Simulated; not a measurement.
**FH5W: molecular dynamics**

The plan is to follow the molecule's vibrations and see whether its bonds hold. The start is relaxed first. Runs: 150 steps of 1 fs under a Nosé-Hoover thermostat at 400 K; 150 steps of 0.5 fs at constant energy, with velocities drawn for 500 K.

Method: RKS B3LYP-D4/def2-mTZVP.

## Step 1: The structure to begin with

Bond lengths: W1–F2 1.850 Å, W1–H3 1.720 Å, W1–H4 1.720 Å, W1–H5 1.720 Å, W1–H6 1.720 Å, W1–H7 1.720 Å. Angles (14 of 15 angles, heavy atoms first): F2–W1–H3 90.0°, F2–W1–H4 90.0°, F2–W1–H5 90.0°, F2–W1–H6 90.0°, F2–W1–H7 180.0°, H3–W1–H4 90.0°, H3–W1–H5 180.0°, H3–W1–H6 90.0°, H3–W1–H7 90.0°, H4–W1–H5 90.0°, H4–W1–H6 180.0°, H4–W1–H7 90.0°, H5–W1–H6 90.0°, H5–W1–H7 90.0°.

As a file:

```xyz
7

W     0.0000    0.0000    0.0000
F     0.0000    0.0000    1.8500
H     1.7200    0.0000    0.0000
H     0.0000    1.7200    0.0000
H    -1.7200    0.0000    0.0000
H     0.0000   -1.7200    0.0000
H     0.0000    0.0000   -1.7200
```

## Step 2: Preparing the start

File input.yaml:

```yaml
crystal:
  periodic: [false, false, false]
  atoms:
    - { symbol: W, position_ang: [0.0, 0.0, 0.0] }
    - { symbol: F, position_ang: [0.0, 0.0, 1.85] }
    - { symbol: H, position_ang: [1.72, 0.0, 0.0] }
    - { symbol: H, position_ang: [0.0, 1.72, 0.0] }
    - { symbol: H, position_ang: [-1.72, 0.0, 0.0] }
    - { symbol: H, position_ang: [0.0, -1.72, 0.0] }
    - { symbol: H, position_ang: [0.0, 0.0, -1.72] }
basis:
  gaussian: { orbitals: def2-mTZVP }
hamiltonian:
  xc: b3lyp
  dispersion: d4
relax:
  f_tol: 0.02
  max_steps: 40
output:
  orbitals: {}
```

Launch:

```console
> dft run input.yaml --threads 1 --pin off --max-ram 2048MiB --backend cpu --events-out ev --progress --plain --runs-dir out
```

Output (excerpt; [...] marks lines left out):

```text
Warning: RAYON_NUM_THREADS=1 ignored (pool sized by the plan → 1); use --threads N
[...]
Functional definition: B3LYP
[...]
803 factors; integrals over basis functions are off by at most 3.6e-4 eV
[...]
mean field -4619.38768860 eV, -169.7593664227 hartree, gradient 2.3e-5 eV, S^2 0.000000; 1 other end points of the search recorded, 0 dependent functions left out
[...]
reference -4619.38794704 eV, -169.7593759201 hartree; 14, 14 occupied and 56, 56 virtual orbitals, 803 factors
relax step   1: F+E_penalty+E_count = -4619.56618805 eV  Δ(F+E_penalty+E_count) = +0.000e0 eV  max|allowed force component| = 5.808e0 eV/Å  Δτ_max = 0.0000 Å  (51 SCF iters, accepted)
[...]
relax step   7: F+E_penalty+E_count = -4623.72780763 eV  Δ(F+E_penalty+E_count) = -1.410e-3 eV  max|allowed force component| = 3.916e-2 eV/Å  Δτ_max = 0.0104 Å  (30 SCF iters, accepted)
[...]
relax step  13: F+E_penalty+E_count = -4623.72787670 eV  Δ(F+E_penalty+E_count) = -1.821e-5 eV  max|allowed force component| = 1.386e-2 eV/Å  Δτ_max = 0.0011 Å  (25 SCF iters, accepted)
[...]
relax step  19: F+E_penalty+E_count = -4623.72908443 eV  Δ(F+E_penalty+E_count) = -5.394e-4 eV  max|allowed force component| = 7.041e-2 eV/Å  Δτ_max = 0.0059 Å  (31 SCF iters, accepted)
[...]
relax step  23: F+E_penalty+E_count = -4623.73952888 eV  Δ(F+E_penalty+E_count) = -4.952e-3 eV  max|allowed force component| = 1.741e-1 eV/Å  Δτ_max = 0.0183 Å  (30 SCF iters, accepted)
relax step  24: F+E_penalty+E_count = -4623.74782820 eV  Δ(F+E_penalty+E_count) = -8.299e-3 eV  max|allowed force component| = 2.020e-1 eV/Å  Δτ_max = 0.0238 Å  (30 SCF iters, accepted)
```

## Step 3: The output, continued: start relaxed

Output, continued:

```text
relax step  25: F+E_penalty+E_count = -4623.76125206 eV  Δ(F+E_penalty+E_count) = -1.342e-2 eV  max|allowed force component| = 2.195e-1 eV/Å  Δτ_max = 0.0303 Å  (31 SCF iters, accepted)
relax step  26: F+E_penalty+E_count = -4623.78202161 eV  Δ(F+E_penalty+E_count) = -2.077e-2 eV  max|allowed force component| = 2.780e-1 eV/Å  Δτ_max = 0.0373 Å  (31 SCF iters, accepted)
relax step  27: F+E_penalty+E_count = -4623.81263746 eV  Δ(F+E_penalty+E_count) = -3.062e-2 eV  max|allowed force component| = 3.523e-1 eV/Å  Δτ_max = 0.0439 Å  (31 SCF iters, accepted)
[...]
reference -4623.67817030 eV, -169.9170387169 hartree; 14, 14 occupied and 56, 56 virtual orbitals, 803 factors
relax step  28: F+E_penalty+E_count = -4623.85537316 eV  Δ(F+E_penalty+E_count) = -4.274e-2 eV  max|allowed force component| = 4.265e-1 eV/Å  Δτ_max = 0.0491 Å  (31 SCF iters, accepted)
these checks for a lower state are left out or cut short: starts, cluster_reference, orbital_swaps, neighbouring_geometries, increment
803 factors; integrals over basis functions are off by at most 2.4e-4 eV
mean field -4623.73294299 eV, -169.9190515761 hartree, gradient 1.2e-5 eV, S^2 0.000000; 0 other end points of the search recorded, 0 dependent functions left out
the calculation of the forces begins
reference -4623.73318495 eV, -169.9190604678 hartree; 14, 14 occupied and 56, 56 virtual orbitals, 803 factors
relax step  29: F+E_penalty+E_count = -4623.91066319 eV  Δ(F+E_penalty+E_count) = -5.529e-2 eV  max|allowed force component| = 4.869e-1 eV/Å  Δτ_max = 0.0570 Å  (32 SCF iters, accepted)
these checks for a lower state are left out or cut short: starts, cluster_reference, orbital_swaps, neighbouring_geometries, increment
803 factors; integrals over basis functions are off by at most 2.3e-4 eV
mean field -4623.79511934 eV, -169.9213365147 hartree, gradient 1.5e-5 eV, S^2 0.000000; 0 other end points of the search recorded, 0 dependent functions left out
the calculation of the forces begins
reference -4623.79536076 eV, -169.9213453870 hartree; 14, 14 occupied and 56, 56 virtual orbitals, 803 factors
relax step  30: F+E_penalty+E_count = -4623.97318610 eV  Δ(F+E_penalty+E_count) = -6.252e-2 eV  max|allowed force component| = 5.029e-1 eV/Å  Δτ_max = 0.0649 Å  (30 SCF iters, accepted)
these checks for a lower state are left out or cut short: starts, cluster_reference, orbital_swaps, neighbouring_geometries, increment
803 factors; integrals over basis functions are off by at most 2.3e-4 eV
mean field evaluation 224: about -4623.8971 eV, gradient 1.8e-1 eV
mean field -4623.89724633 eV, -169.9250896126 hartree, gradient 1.1e-5 eV, S^2 0.000000; 0 other end points of the search recorded, 0 dependent functions left out
the calculation of the forces begins
reference -4623.89748585 eV, -169.9250984145 hartree; 14, 14 occupied and 56, 56 virtual orbitals, 803 factors
relax step  31: F+E_penalty+E_count = -4624.07610474 eV  Δ(F+E_penalty+E_count) = -1.029e-1 eV  max|allowed force component| = 6.686e-1 eV/Å  Δτ_max = 0.1913 Å  (35 SCF iters, accepted)
these checks for a lower state are left out or cut short: starts, cluster_reference, orbital_swaps, neighbouring_geometries, increment
803 factors; integrals over basis functions are off by at most 2.4e-4 eV
mean field -4623.91380220 eV, -169.9256980296 hartree, gradient 2.4e-5 eV, S^2 0.000000; 0 other end points of the search recorded, 0 dependent functions left out
the calculation of the forces begins
reference -4623.91404175 eV, -169.9257068328 hartree; 14, 14 occupied and 56, 56 virtual orbitals, 803 factors
relax step  32: F+E_penalty+E_count = -4624.09341297 eV  Δ(F+E_penalty+E_count) = -1.731e-2 eV  max|allowed force component| = 1.635e-1 eV/Å  Δτ_max = 0.0828 Å  (30 SCF iters, accepted)
these checks for a lower state are left out or cut short: starts, cluster_reference, orbital_swaps, neighbouring_geometries, increment
803 factors; integrals over basis functions are off by at most 2.4e-4 eV
mean field -4623.91509594 eV, -169.9257455735 hartree, gradient 1.1e-5 eV, S^2 0.000000; 0 other end points of the search recorded, 0 dependent functions left out
the calculation of the forces begins
reference -4623.91533548 eV, -169.9257543766 hartree; 14, 14 occupied and 56, 56 virtual orbitals, 803 factors
relax step  33: F+E_penalty+E_count = -4624.09456988 eV  Δ(F+E_penalty+E_count) = -1.157e-3 eV  max|allowed force component| = 7.977e-2 eV/Å  Δτ_max = 0.0338 Å  (30 SCF iters, accepted)
these checks for a lower state are left out or cut short: starts, cluster_reference, orbital_swaps, neighbouring_geometries, increment
803 factors; integrals over basis functions are off by at most 2.3e-4 eV
mean field -4623.91656513 eV, -169.9257995653 hartree, gradient 9.1e-6 eV, S^2 0.000000; 0 other end points of the search recorded, 0 dependent functions left out
the calculation of the forces begins
reference -4623.91680454 eV, -169.9258083634 hartree; 14, 14 occupied and 56, 56 virtual orbitals, 803 factors
relax step  34: F+E_penalty+E_count = -4624.09610071 eV  Δ(F+E_penalty+E_count) = -1.531e-3 eV  max|allowed force component| = 2.435e-2 eV/Å  Δτ_max = 0.0241 Å  (30 SCF iters, accepted)
these checks for a lower state are left out or cut short: starts, cluster_reference, orbital_swaps, neighbouring_geometries, increment
803 factors; integrals over basis functions are off by at most 2.4e-4 eV
mean field evaluation 256: about -4623.9167 eV, gradient 1.8e-5 eV
mean field -4623.91667531 eV, -169.9258036144 hartree, gradient 1.8e-5 eV, S^2 0.000000; 0 other end points of the search recorded, 0 dependent functions left out
the calculation of the forces begins
reference -4623.91691483 eV, -169.9258124166 hartree; 14, 14 occupied and 56, 56 virtual orbitals, 803 factors
relax step  35: F+E_penalty+E_count = -4624.09616252 eV  Δ(F+E_penalty+E_count) = -6.181e-5 eV  max|allowed force component| = 8.881e-3 eV/Å  Δτ_max = 0.0039 Å  (31 SCF iters, accepted)
803 factors; integrals over basis functions are off by at most 2.4e-4 eV
mean field -4623.91667531 eV, -169.9258036144 hartree, gradient 1.8e-5 eV, S^2 0.000000; 1 other end points of the search recorded, 0 dependent functions left out
the calculation of the forces begins
reference -4623.91691483 eV, -169.9258124166 hartree; 14, 14 occupied and 56, 56 virtual orbitals, 803 factors
Total energy: -4624.09640203 eV, -169.9324084496 hartree
Atom 0 at    -0.280480     0.281952     0.362841 Å, force    -0.000601     0.001658    -0.008881 eV/Å
Atom 1 at     0.232774    -0.243520     2.113633 Å, force    -0.000677     0.000082    -0.000367 eV/Å
Atom 2 at     1.265811    -0.075155    -0.128949 Å, force     0.000286    -0.001057     0.001912 eV/Å
Atom 3 at     0.422994     1.652123    -0.384669 Å, force    -0.001918    -0.005698     0.003464 eV/Å
Atom 4 at    -1.655594    -0.402427    -0.393427 Å, force     0.006070     0.000955     0.003444 eV/Å
Atom 5 at     0.062607    -1.266294    -0.133165 Å, force     0.000049     0.000892     0.002525 eV/Å
Atom 6 at    -0.048112     0.053321    -1.306265 Å, force    -0.003209     0.003168    -0.002097 eV/Å
Dipole moment:    -0.367113     0.370747     0.119489 e Å
```

It took 85 s on 1 thread of Arm Neoverse V2, shared host; peak memory 0.13 GiB.

The steps of the relaxation, one in 2:

| step | energy from step 1 (eV) | largest force component (eV/Å) |
| --- | --- | --- |
| 1 | 0.0000 | 5.8080 |
| 3 | -2.8761 | 3.3825 |
| 5 | -4.1264 | 1.0728 |
| 7 | -4.1616 | 0.0392 |
| 9 | -4.1617 | 0.0023 |
| 11 | -4.1617 | 0.0079 |
| 13 | -4.1617 | 0.0139 |
| 15 | -4.1618 | 0.0241 |
| 17 | -4.1620 | 0.0415 |
| 19 | -4.1629 | 0.0704 |
| 21 | -4.1655 | 0.1152 |
| 23 | -4.1733 | 0.1741 |
| 25 | -4.1951 | 0.2195 |
| 27 | -4.2464 | 0.3523 |
| 29 | -4.3445 | 0.4869 |
| 31 | -4.5099 | 0.6686 |
| 33 | -4.5284 | 0.0798 |
| 35 | -4.5300 | 0.0089 |

Step 1 is the start.

After: Bond lengths: W1–F2 1.899 Å, W1–H3 1.661 Å, W1–H4 1.712 Å, W1–H5 1.712 Å, W1–H6 1.662 Å, W1–H7 1.701 Å. Angles (14 of 15 angles, heavy atoms first): F2–W1–H3 87.8°, F2–W1–H4 120.9°, F2–W1–H5 120.9°, F2–W1–H6 87.8°, F2–W1–H7 146.2°, H3–W1–H4 70.1°, H3–W1–H5 122.1°, H3–W1–H6 61.3°, H3–W1–H7 63.5°, H4–W1–H5 117.2°, H4–W1–H6 122.0°, H4–W1–H7 67.8°, H5–W1–H6 70.2°, H5–W1–H7 67.8°.

## Step 4: Run 1

150 steps of 1 fs under a Nosé-Hoover thermostat at 400 K, from the relaxed start.

File input.yaml:

```yaml
crystal:
  periodic: [false, false, false]
  atoms:
    - { symbol: W, position_ang: [-0.28048, 0.281952, 0.362841] }
    - { symbol: F, position_ang: [0.232774, -0.24352, 2.113633] }
    - { symbol: H, position_ang: [1.265811, -0.075155, -0.128949] }
    - { symbol: H, position_ang: [0.422994, 1.652123, -0.384669] }
    - { symbol: H, position_ang: [-1.655594, -0.402427, -0.393427] }
    - { symbol: H, position_ang: [0.062607, -1.266294, -0.133165] }
    - { symbol: H, position_ang: [-0.048112, 0.053321, -1.306265] }
basis:
  gaussian: { orbitals: def2-mTZVP }
hamiltonian:
  xc: b3lyp
  dispersion: d4
md:
  timestep: 1.0
  n_steps: 150
  ensemble: nvt_nose_hoover
  temperature: 400.0
  initial_velocities: maxwell_boltzmann
  seed: 799131
```

Launch:

```console
> dft run input.yaml --threads 1 --pin off --max-ram 2048MiB --backend cpu --events-out ev --progress --plain --runs-dir out
```

Output (excerpt; [...] marks lines left out):

```text
Warning: RAYON_NUM_THREADS=1 ignored (pool sized by the plan → 1); use --threads N
[...]
[... 1 set-up line as earlier in the session ...]
[...]
803 factors; integrals over basis functions are off by at most 2.3e-4 eV
[...]
mean field -4623.91666140 eV, -169.9258031033 hartree, gradient 1.5e-5 eV, S^2 0.000000; 0 other end points of the search recorded, 0 dependent functions left out
[...]
reference -4623.91690088 eV, -169.9258119039 hartree; 14, 14 occupied and 56, 56 virtual orbitals, 803 factors
md step     0: t =     0.00 fs  T =   400.0 K  F+E_penalty+E_count = -4624.09614860 eV  E_kin = 0.258520 eV  conserved = -4623.83762860 eV  (26 SCF iters)
[...]
md step    19: t =    19.00 fs  T =   209.7 K  F+E_penalty+E_count = -4623.96663002 eV  E_kin = 0.135500 eV  conserved = -4623.83359512 eV  (31 SCF iters, 17 dispersion substeps)
[...]
md step    38: t =    38.00 fs  T =   141.9 K  F+E_penalty+E_count = -4623.91385738 eV  E_kin = 0.091742 eV  conserved = -4623.83145637 eV  (30 SCF iters, 19 dispersion substeps)
[...]
md step    57: t =    57.00 fs  T =   345.2 K  F+E_penalty+E_count = -4624.03803324 eV  E_kin = 0.223106 eV  conserved = -4623.83701679 eV  (31 SCF iters, 19 dispersion substeps)
[...]
md step    74: t =    74.00 fs  T =   359.8 K  F+E_penalty+E_count = -4624.03046825 eV  E_kin = 0.232514 eV  conserved = -4623.83680183 eV  (31 SCF iters, 19 dispersion substeps)
md step    75: t =    75.00 fs  T =   401.6 K  F+E_penalty+E_count = -4624.05546313 eV  E_kin = 0.259529 eV  conserved = -4623.83677424 eV  (31 SCF iters, 19 dispersion substeps)
```

## Step 5: The output, continued: dynamics from the start

The log, continued (excerpt; [...] marks lines left out):

```text
md step    76: t =    76.00 fs  T =   372.7 K  F+E_penalty+E_count = -4624.03338938 eV  E_kin = 0.240851 eV  conserved = -4623.83541056 eV  (31 SCF iters, 19 dispersion substeps)
[...]
md step    94: t =    94.00 fs  T =   290.4 K  F+E_penalty+E_count = -4623.95220154 eV  E_kin = 0.187667 eV  conserved = -4623.83303450 eV  (32 SCF iters, 19 dispersion substeps)
[...]
md step   112: t =   112.00 fs  T =   220.4 K  F+E_penalty+E_count = -4623.87388111 eV  E_kin = 0.142414 eV  conserved = -4623.83097646 eV  (29 SCF iters, 21 dispersion substeps)
[...]
md step   130: t =   130.00 fs  T =   146.2 K  F+E_penalty+E_count = -4623.79341772 eV  E_kin = 0.094504 eV  conserved = -4623.82990376 eV  (32 SCF iters, 21 dispersion substeps)
[...]
md step   150: t =   150.00 fs  T =   305.7 K  F+E_penalty+E_count = -4623.86559360 eV  E_kin = 0.197571 eV  conserved = -4623.83157099 eV  (26 SCF iters, 21 dispersion substeps)
Total energy: -4623.86583665 eV, -169.9239353280 hartree
Atom 0 at    -0.279717     0.279362     0.363248 Å, force     0.894679     1.541778     0.110940 eV/Å
Atom 1 at     0.224393    -0.232971     2.099450 Å, force     0.138000    -0.197851     0.341911 eV/Å
Atom 2 at     1.312054    -0.109435    -0.101628 Å, force    -0.499323     0.281537    -0.128471 eV/Å
Atom 3 at     0.416217     1.827849    -0.364901 Å, force    -0.450124    -1.337137     0.532243 eV/Å
Atom 4 at    -1.773695    -0.274400    -0.290580 Å, force     0.196672    -0.302672    -0.284891 eV/Å
Atom 5 at     0.181924    -1.269407    -0.125059 Å, force    -0.415235     0.229998     0.033499 eV/Å
Atom 6 at    -0.070062     0.060496    -1.271146 Å, force     0.135331    -0.215653    -0.605231 eV/Å
Dipole moment:    -0.327856     0.288514     0.180170 e Å
```

Wall time 6.2 min (1 thread of Arm Neoverse V2, shared host); peak memory 0.13 GiB.

## Step 6: What the atoms did

One step in 6; energies are changes from step 0:

| time (fs) | T (K) | potential energy change (meV/atom) | conserved energy change (meV/atom) |
| --- | --- | --- | --- |
| 0.0 | 400 | 0.0 | 0.00 |
| 6.0 | 214 | 17.4 | 0.22 |
| 12.0 | 50 | 33.2 | 0.82 |
| 18.0 | 312 | 8.6 | 0.16 |
| 24.0 | 292 | 10.6 | 0.11 |
| 30.0 | 91 | 30.0 | 0.73 |
| 36.0 | 198 | 20.4 | 0.56 |
| 42.0 | 299 | 11.3 | 0.27 |
| 48.0 | 162 | 24.7 | 0.62 |
| 54.0 | 113 | 30.3 | 1.01 |
| 60.0 | 261 | 17.1 | 0.56 |
| 66.0 | 241 | 19.5 | 0.45 |
| 72.0 | 145 | 29.6 | 0.89 |
| 78.0 | 213 | 24.6 | 0.73 |
| 84.0 | 318 | 15.3 | 0.18 |
| 90.0 | 284 | 19.5 | 0.33 |
| 96.0 | 151 | 34.1 | 0.95 |
| 102.0 | 314 | 19.7 | 0.26 |
| 108.0 | 425 | 10.7 | 0.13 |
| 114.0 | 169 | 36.9 | 0.99 |
| 120.0 | 255 | 30.2 | 0.57 |
| 126.0 | 450 | 13.4 | 0.25 |
| 132.0 | 233 | 35.3 | 0.85 |
| 138.0 | 230 | 37.5 | 1.13 |
| 144.0 | 370 | 25.9 | 0.76 |
| 150.0 | 306 | 32.9 | 0.87 |

time (fs), T (K) and a bar:
```
      0.0        400 ##########################
      7.0        256 ##############
     13.0         95 ##
     20.0        129 #####
     26.0        183 #########
     33.0        312 ###################
     39.0        217 ###########
     46.0         72 
     52.0        242 #############
     59.0        336 #####################
     65.0        177 ########
     72.0        145 ######
     78.0        213 ###########
     85.0        296 ##################
     91.0        389 #########################
     98.0        189 #########
    104.0        129 ####
    111.0        310 ###################
    117.0        354 ######################
    124.0        360 ######################
    130.0        146 ######
    137.0        309 ##################
    143.0        456 ##############################
    150.0        306 ##################
```

Maxima of the velocity power spectrum (cm⁻¹, relative height; resolution about 440 cm⁻¹): 890 (47), 2000 (100).

## Step 7: Frames from the trajectory

Extended XYZ, with forces in eV/Å:

```xyz
7
time_fs=19.0 T=210 dE=0.1295
W    -0.280    0.283    0.362   -1.412   -1.384    1.671
F     0.233   -0.250    2.118    0.028    0.095   -0.013
H     1.244   -0.156   -0.082    0.338    0.193   -0.154
H     0.302    1.575   -0.408    0.887    1.454   -0.869
H    -1.641   -0.432   -0.402    0.064    0.022    0.120
H     0.071   -1.259   -0.098   -0.098   -0.226   -0.200
H    -0.057    0.062   -1.271    0.194   -0.153   -0.554
7
time_fs=38.0 T=142 dE=0.1823
W    -0.279    0.282    0.363   -1.448   -1.863    1.495
F     0.225   -0.241    2.107    0.192   -0.033    0.240
H     1.284   -0.057   -0.118   -0.106   -0.192    0.056
H     0.340    1.578   -0.322    0.925    1.850   -1.159
H    -1.681   -0.491   -0.280    0.151    0.194   -0.104
H    -0.025   -1.253   -0.195    0.292   -0.090    0.069
H    -0.022    0.037   -1.268   -0.006    0.134   -0.596
7
time_fs=56.0 T=255 dE=0.1173
W    -0.280    0.281    0.363   -0.591   -1.671    0.407
F     0.229   -0.235    2.114    0.120   -0.086    0.184
H     1.279   -0.153   -0.142   -0.360    0.394    0.097
H     0.344    1.583   -0.369    0.739    1.326   -0.691
H    -1.639   -0.409   -0.431    0.044    0.079    0.208
H     0.081   -1.260   -0.178   -0.208    0.131    0.008
H    -0.126    0.148   -1.316    0.255   -0.173   -0.213
7
time_fs=75.0 T=402 dE=0.0407
W    -0.281    0.281    0.361    0.852   -0.435   -0.168
F     0.239   -0.242    2.130   -0.186    0.145   -0.455
H     1.299   -0.017   -0.169   -0.471   -0.043    0.189
H     0.452    1.665   -0.345   -0.057   -0.102    0.010
H    -1.704   -0.325   -0.395    0.131   -0.055   -0.058
H     0.091   -1.281   -0.134   -0.009    0.260    0.166
H    -0.009   -0.015   -1.315   -0.258    0.230    0.316
7
time_fs=94.0 T=290 dE=0.1439
W    -0.281    0.281    0.365    0.649    1.268   -1.611
F     0.229   -0.238    2.096    0.056   -0.084    0.417
H     1.241   -0.022   -0.170    0.256   -0.126   -0.039
H     0.558    1.709   -0.415   -0.774   -1.006    0.637
H    -1.604   -0.431   -0.426   -0.250    0.003    0.038
H     0.101   -1.280   -0.041    0.041   -0.044   -0.149
H    -0.100    0.041   -1.367    0.021   -0.011    0.707
7
time_fs=112.0 T=220 dE=0.2223
W    -0.280    0.281    0.362    0.186    1.918   -0.493
F     0.231   -0.243    2.117   -0.076    0.068   -0.204
H     1.229   -0.122   -0.075    0.721   -0.085   -0.387
H     0.369    1.828   -0.467   -0.480   -1.422    0.717
H    -1.703   -0.361   -0.304   -0.037   -0.342   -0.229
H     0.097   -1.234   -0.158   -0.219   -0.367   -0.007
H    -0.033    0.000   -1.342   -0.095    0.231    0.602
7
time_fs=131.0 T=170 dE=0.2878
W    -0.280    0.281    0.363    0.540    1.720   -0.922
F     0.231   -0.242    2.131   -0.082    0.008   -0.346
H     1.218   -0.081   -0.163    0.537   -0.382    0.008
H     0.443    1.770   -0.545   -0.853   -1.293    0.996
H    -1.556   -0.528   -0.374   -0.563    0.145    0.004
H    -0.120   -1.250   -0.237    0.503   -0.140    0.113
H    -0.054    0.139   -1.333   -0.083   -0.059    0.147
7
time_fs=150.0 T=306 dE=0.2306
W    -0.280    0.279    0.363    0.895    1.542    0.111
F     0.224   -0.233    2.099    0.138   -0.198    0.342
H     1.312   -0.109   -0.102   -0.499    0.281   -0.129
H     0.416    1.828   -0.365   -0.450   -1.337    0.532
H    -1.774   -0.274   -0.291    0.197   -0.303   -0.285
H     0.182   -1.269   -0.125   -0.415    0.230    0.034
H    -0.070    0.060   -1.271    0.135   -0.216   -0.605
```

Reading of run 1. Against a set 400 K the second half averages 274 K with a spread of 102 K; 27 meV/atom has gone into potential energy, and a thermostat that acts over some 100 fs has not made it up in 150 fs. The conserved energy strays from its start by at most 1.33 meV/atom, 6.0 % of the mean kinetic energy, which is poor: the step of 1 fs is too long for the fastest motion. The bonds all hold.

[end of part 1 of 2]
